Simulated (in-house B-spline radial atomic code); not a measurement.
**Fm⁵⁷⁺: binding energies from hole states**

Aim: the cost of two holes at once in Fm⁵⁷⁺, against the sum of the two single holes.

The numbers are computed with in-house B-spline radial atomic code version 1 (Dirac-Hartree-Fock, average of configuration, Fermi nucleus, basis-set limit), except any that are marked as measured or tabulated.

### Step 1. The atom as given

| Quantity | Value |
| --- | --- |
| element | fermium (Z = 100) |
| charge | +57 |
| electrons | 43 |
| configuration | [Kr] 4d7 |
| Hamiltonian | Dirac-Coulomb |
| nucleus | Fermi, rms radius 5.885 fm |

The outer shells:

[Kr] 4d7
```
[Kr] core
4d [↑↓][↑↓][↑ ][↑ ][↑ ]
```

The boxes draw the filling by Hund's rule, which heavy ions in jj coupling don't follow; these runs average over all states of the configuration.

Settings of the run:

```ini
Z = 100
electrons = 43.0
configuration = [Kr] 4d7
hamiltonian = dirac
method = hf
spin_polarised = False
nucleus = fermi
rms_radius = 5.885171946257791
mass_number = 257
atomic_mass = 257.095105419
speed_of_light = 137.035999084
```

From the earlier run of the reference: total energy -32388.652686 hartree. Levels, eight at most:

```csv
orbital,occupation,energy (eV),<r> (bohr)
3p3/2,4,-8477.13,0.1389
3d3/2,4,-7842.37,0.1194
3d5/2,6,-7569.72,0.1249
4s1/2,2,-4687.89,0.2616
4p1/2,2,-4491.08,0.2568
4p3/2,4,-4028.77,0.2856
4d3/2,2.8,-3739.58,0.2731
4d5/2,4.2,-3650.92,0.2810
```

Single holes known from earlier runs (ΔSCF): 1s 146068.6 eV, 2p1/2 29939.6 eV, 2p3/2 24092.5 eV, 3s 10310.0 eV, 3p1/2 9889.42 eV, 3d3/2 7831.41 eV, 4p1/2 4489.33 eV.

### Step 2. The 3d3/2 and 4p1/2 holes

In configurations, a minus sign after the shell means j = l − 1/2 and a plus sign j = l + 1/2; the count of electrons follows.

The settings differ from step 1 so:

```diff
@@ -1,4 +1,4 @@
 Z = 100
-electrons = 43.0
-configuration = [Kr] 4d7
+electrons = 41.0
+configuration = 1s2 2s2 2p6 3s2 3p6 3d-3 3d+6 4s2 4p-1 4p+4 4d7
 hamiltonian = dirac
```

The program writes no log. Results of the run, from its result record (rounded, main fields):

```text
{
  "status": "converged",
  "iterations": 8,
  "energy [hartree]": {"total": -31931.8437104, "kinetic": 41790.6187164, "nuclear": -79172.6477243, "coulomb": 5842.82964311, "exact_exchange": -392.644345674},
  "breit [hartree]": {"gaunt": 54.5894, "retardation": -5.587206, "frequency_dependence": -1.529088},
  "qed [hartree]": {"self_energy": 49.19494, "uehling": -14.06846, "wichmann_kroll": 0.816936},
  "recoil [hartree]": 0.0393666,
  "total_with_corrections [hartree]": -31848.3878229,
  "orbitals [hartree, bohr; first row names the columns]": [
    ["name", "occ", "eps", "<r>"],
    ["1s1/2", 2.0, -5384.4631, 0.012005],
    ["2s1/2", 2.0, -1148.7677, 0.049411],
    ["2p1/2", 2.0, -1114.4324, 0.03952],
    ["2p3/2", 4.0, -899.36577, 0.050828],
    ["3s1/2", 2.0, -389.45607, 0.1276],
    ["3p1/2", 2.0, -373.7765, 0.11933],
    ["3p3/2", 4.0, -321.53804, 0.13817],
    ["3d3/2", 3.0, -298.79525, 0.1171],
    ["3d5/2", 6.0, -288.7702, 0.12399],
    ["4s1/2", 2.0, -179.25343, 0.25897],
    ["4p1/2", 1.0, -172.47933, 0.25368],
    ["4p3/2", 4.0, -154.86537, 0.28199],
    ["4d3/2", 2.8, -144.24037, 0.27061],
    ["4d5/2", 4.2, -141.17233, 0.27646]
  ],
  "sum_r [bohr^k]": {"-1": 792.0218, "1": 6.365347, "2": 1.524568},
  "energy_minus_base [hartree]": 456.808976,
  "energy_minus_base_with_corrections [hartree]": 455.960835
}
```

Run time: 0.92 s. Hardware: 1 thread, shared host.

energy_minus_base is the energy less that of the reference run.

Radial density 4πr²n(r) and radial functions P(r) = rR(r):

| r (bohr) | 4πr²n | 3d5/2 | 4p3/2 | 4d5/2 |
| --- | --- | --- | --- | --- |
| 0.00102 | 37.31 | 0.0001 | 0.0100 | 0.0001 |
| 0.00146 | 56.16 | 0.0003 | 0.0191 | 0.0002 |
| 0.00210 | 81.54 | 0.0007 | 0.0363 | 0.0005 |
| 0.00302 | 111.7 | 0.0020 | 0.0680 | 0.0013 |
| 0.00433 | 141.2 | 0.0055 | 0.1243 | 0.0037 |
| 0.00622 | 160.5 | 0.0147 | 0.2209 | 0.0099 |
| 0.00894 | 160.5 | 0.0388 | 0.3755 | 0.0262 |
| 0.0128 | 145.7 | 0.0976 | 0.5933 | 0.0656 |
| 0.0184 | 143.2 | 0.2355 | 0.8473 | 0.1573 |
| 0.0265 | 173.9 | 0.5297 | 1.0125 | 0.3499 |
| 0.0380 | 195.9 | 1.0650 | 0.8440 | 0.6866 |
| 0.0546 | 164.5 | 1.8629 | 0.1080 | 1.1359 |
| 0.0784 | 158.1 | 2.6697 | -0.9788 | 1.4107 |
| 0.113 | 171.3 | 2.9057 | -1.3552 | 0.9300 |
| 0.162 | 94.32 | 2.1594 | -0.0025 | -0.5547 |
| 0.232 | 75.83 | 0.9527 | 1.9128 | -2.0072 |
| 0.333 | 49.91 | 0.2023 | 1.9823 | -1.8839 |
| 0.479 | 5.767 | 0.0156 | 0.6931 | -0.6971 |
| 0.687 | 0.06856 | 0.0004 | 0.0716 | -0.0839 |
| 0.987 | 3.465e-05 | 0.0000 | 0.0014 | -0.0021 |

Clear maxima of the radial density (full grid of the record): 0.0075, 0.038, 0.094 bohr.

### Step 3. The 2p1/2 and 3d3/2 holes

The settings differ from step 2 so:

```diff
@@ -2,3 +2,3 @@
 electrons = 41.0
-configuration = 1s2 2s2 2p6 3s2 3p6 3d-3 3d+6 4s2 4p-1 4p+4 4d7
+configuration = 1s2 2s2 2p-1 2p+4 3s2 3p6 3d-3 3d+6 4s2 4p6 4d7
 hamiltonian = dirac
```

From the record:

```text
{
  "status": "converged",
  "iterations": 8,
  "energy [hartree]": {"total": -30992.3756224, "kinetic": 40236.5966089, "nuclear": -76456.2999539, "coulomb": 5594.6693174, "exact_exchange": -367.341594741},
  "breit [hartree]": {"gaunt": 49.38457, "retardation": -5.120065, "frequency_dependence": -1.556048},
  "qed [hartree]": {"self_energy": 48.81829, "uehling": -13.93218, "wichmann_kroll": 0.8068313},
  "recoil [hartree]": 0.04121363,
  "total_with_corrections [hartree]": -30913.9330131,
  "orbitals [hartree, bohr; first row names the columns]": [
    ["name", "occ", "eps", "<r>"],
    ["1s1/2", 2.0, -5408.076, 0.011995],
    ["2s1/2", 2.0, -1160.384, 0.049227],
    ["2p1/2", 1.0, -1130.4956, 0.039477],
    ["2p3/2", 4.0, -911.62809, 0.050537],
    ["3s1/2", 2.0, -393.69483, 0.12678],
    ["3p1/2", 2.0, -378.33272, 0.11819],
    ["3p3/2", 4.0, -325.4466, 0.13703],
    ["3d3/2", 3.0, -303.04236, 0.11595],
    ["3d5/2", 6.0, -292.85584, 0.1227],
    ["4s1/2", 2.0, -180.81396, 0.25725],
    ["4p1/2", 2.0, -173.69192, 0.25202],
    ["4p3/2", 4.0, -156.10296, 0.27993],
    ["4d3/2", 2.8, -145.67037, 0.26824],
    ["4d5/2", 4.2, -142.31322, 0.27419]
  ],
  "sum_r [bohr^k]": {"-1": 764.8565, "1": 6.527124, "2": 1.570812},
  "energy_minus_base [hartree]": 1396.27706,
  "energy_minus_base_with_corrections [hartree]": 1390.41565
}
```

It took 0.76 s on 1 thread, shared host.

### Step 4. The 3s and 3p1/2 holes

The settings differ from step 3 so:

```diff
@@ -2,3 +2,3 @@
 electrons = 41.0
-configuration = 1s2 2s2 2p-1 2p+4 3s2 3p6 3d-3 3d+6 4s2 4p6 4d7
+configuration = 1s2 2s2 2p6 3s1 3p-1 3p+4 3d10 4s2 4p6 4d7
 hamiltonian = dirac
```

From the record:

```text
{
  "status": "converged",
  "iterations": 8,
  "energy [hartree]": {"total": -31640.5243115, "kinetic": 41207.900786, "nuclear": -78219.5639117, "coulomb": 5752.47414494, "exact_exchange": -381.33533081},
  "breit [hartree]": {"gaunt": 53.5264, "retardation": -5.483223, "frequency_dependence": -1.557706},
  "qed [hartree]": {"self_energy": 48.32324, "uehling": -13.80965, "wichmann_kroll": 0.802418},
  "recoil [hartree]": 0.03905259,
  "total_with_corrections [hartree]": -31558.6837755,
  "orbitals [hartree, bohr; first row names the columns]": [
    ["name", "occ", "eps", "<r>"],
    ["1s1/2", 2.0, -5390.6724, 0.012002],
    ["2s1/2", 2.0, -1152.0476, 0.04941],
    ["2p1/2", 2.0, -1118.2712, 0.039529],
    ["2p3/2", 4.0, -902.82485, 0.050779],
    ["3s1/2", 1.0, -391.41516, 0.12769],
    ["3p1/2", 1.0, -376.44762, 0.11923],
    ["3p3/2", 4.0, -322.90571, 0.13787],
    ["3d3/2", 4.0, -300.48066, 0.11816],
    ["3d5/2", 6.0, -290.71613, 0.12359],
    ["4s1/2", 2.0, -180.0944, 0.25792],
    ["4p1/2", 2.0, -172.99907, 0.2527],
    ["4p3/2", 4.0, -155.50837, 0.28093],
    ["4d3/2", 2.8, -145.20683, 0.26763],
    ["4d5/2", 4.2, -141.8093, 0.27524]
  ],
  "sum_r [bohr^k]": {"-1": 782.4853, "1": 6.467878, "2": 1.566922},
  "energy_minus_base [hartree]": 748.128375,
  "energy_minus_base_with_corrections [hartree]": 745.664883
}
```

It took 1 s on 1 thread, shared host.

### Step 5. The 2p3/2 and 3s holes

The settings differ from step 4 so:

```diff
@@ -2,3 +2,3 @@
 electrons = 41.0
-configuration = 1s2 2s2 2p6 3s1 3p-1 3p+4 3d10 4s2 4p6 4d7
+configuration = 1s2 2s2 2p-2 2p+3 3s1 3p6 3d10 4s2 4p6 4d7
 hamiltonian = dirac
```

From the record:

```text
{
  "status": "converged",
  "iterations": 8,
  "energy [hartree]": {"total": -31116.539081, "kinetic": 40842.5277979, "nuclear": -77229.6020681, "coulomb": 5639.08347259, "exact_exchange": -368.548283469},
  "breit [hartree]": {"gaunt": 51.308, "retardation": -5.055954, "frequency_dependence": -1.217112},
  "qed [hartree]": {"self_energy": 48.14785, "uehling": -13.87359, "wichmann_kroll": 0.8063622},
  "recoil [hartree]": 0.0394655,
  "total_with_corrections [hartree]": -31036.3840611,
  "orbitals [hartree, bohr; first row names the columns]": [
    ["name", "occ", "eps", "<r>"],
    ["1s1/2", 2.0, -5400.8408, 0.012],
    ["2s1/2", 2.0, -1157.6176, 0.049311],
    ["2p1/2", 2.0, -1126.6409, 0.039371],
    ["2p3/2", 3.0, -909.50494, 0.050804],
    ["3s1/2", 1.0, -393.46658, 0.12723],
    ["3p1/2", 2.0, -378.14871, 0.11834],
    ["3p3/2", 4.0, -324.28074, 0.1372],
    ["3d3/2", 4.0, -302.78266, 0.11742],
    ["3d5/2", 6.0, -292.08619, 0.12299],
    ["4s1/2", 2.0, -180.52953, 0.25734],
    ["4p1/2", 2.0, -173.66014, 0.25212],
    ["4p3/2", 4.0, -155.8719, 0.28027],
    ["4d3/2", 2.8, -145.67202, 0.26673],
    ["4d5/2", 4.2, -142.14456, 0.27453]
  ],
  "sum_r [bohr^k]": {"-1": 772.5869, "1": 6.513976, "2": 1.570575},
  "energy_minus_base [hartree]": 1272.11361,
  "energy_minus_base_with_corrections [hartree]": 1267.9646
}
```

Run time: 0.98 s. Hardware: 1 thread, shared host.

### Step 6. The 1s and 1s holes

The settings differ from step 5 so:

```diff
@@ -2,3 +2,3 @@
 electrons = 41.0
-configuration = 1s2 2s2 2p-2 2p+3 3s1 3p6 3d10 4s2 4p6 4d7
+configuration = 2s2 2p6 3s2 3p6 3d10 4s2 4p6 4d7
 hamiltonian = dirac
```

From the record:

```text
{
  "status": "converged",
  "iterations": 8,
  "energy [hartree]": {"total": -21577.5427804, "kinetic": 26724.9677631, "nuclear": -53261.1766521, "coulomb": 5278.24732005, "exact_exchange": -319.581211407},
  "breit [hartree]": {"gaunt": 18.18836, "retardation": -1.769175, "frequency_dependence": -0.1061694},
  "qed [hartree]": {"self_energy": 13.33084, "uehling": -3.230175, "wichmann_kroll": 0.1871936},
  "recoil [hartree]": 0.0330653,
  "total_with_corrections [hartree]": -21550.9088346,
  "orbitals [hartree, bohr; first row names the columns]": [
    ["name", "occ", "eps", "<r>"],
    ["2s1/2", 2.0, -1180.9456, 0.048631],
    ["2p1/2", 2.0, -1160.0049, 0.038472],
    ["2p3/2", 4.0, -928.45141, 0.049845],
    ["3s1/2", 2.0, -397.99911, 0.12558],
    ["3p1/2", 2.0, -385.32961, 0.11644],
    ["3p3/2", 4.0, -328.81642, 0.1357],
    ["3d3/2", 4.0, -305.42214, 0.11621],
    ["3d5/2", 6.0, -294.40789, 0.12183],
    ["4s1/2", 2.0, -182.06078, 0.25554],
    ["4p1/2", 2.0, -175.599, 0.24935],
    ["4p3/2", 4.0, -157.12232, 0.27811],
    ["4d3/2", 2.8, -146.35245, 0.26524],
    ["4d5/2", 4.2, -142.74174, 0.27318]
  ],
  "sum_r [bohr^k]": {"-1": 532.6805, "1": 6.608502, "2": 1.567005},
  "energy_minus_base [hartree]": 10811.1099,
  "energy_minus_base_with_corrections [hartree]": 10753.4398
}
```

Wall time 0.85 s (1 thread, shared host).

### Step 7. What the holes cost

| two holes | ΔSCF (eV) | less the two single holes (eV) |
| --- | --- | --- |
| 3d3/2 and 4p1/2 | 12430.4 | 109.67 |
| 2p1/2 and 3d3/2 | 37994.6 | 223.60 |
| 3s and 3p1/2 | 20357.6 | 158.23 |
| 2p3/2 and 3s | 34616.0 | 213.48 |
| 1s and 1s | 294185.3 | 2048.12 |

**Reading.** Two holes cost more than the sum of each, because the second electron leaves a more charged ion. The excess runs from 109.7 eV (3d3/2 and 4p1/2) to 2048.1 eV (1s and 1s); it tends to be largest where both holes are compact. Two partly filled shells share a symmetry and can mix in the average, which may lower the energy, in these hole states: 3d3/2 and 4p1/2; 2p1/2 and 3d3/2; 3d3/2. Values are for the free ion, measured from the vacuum level.
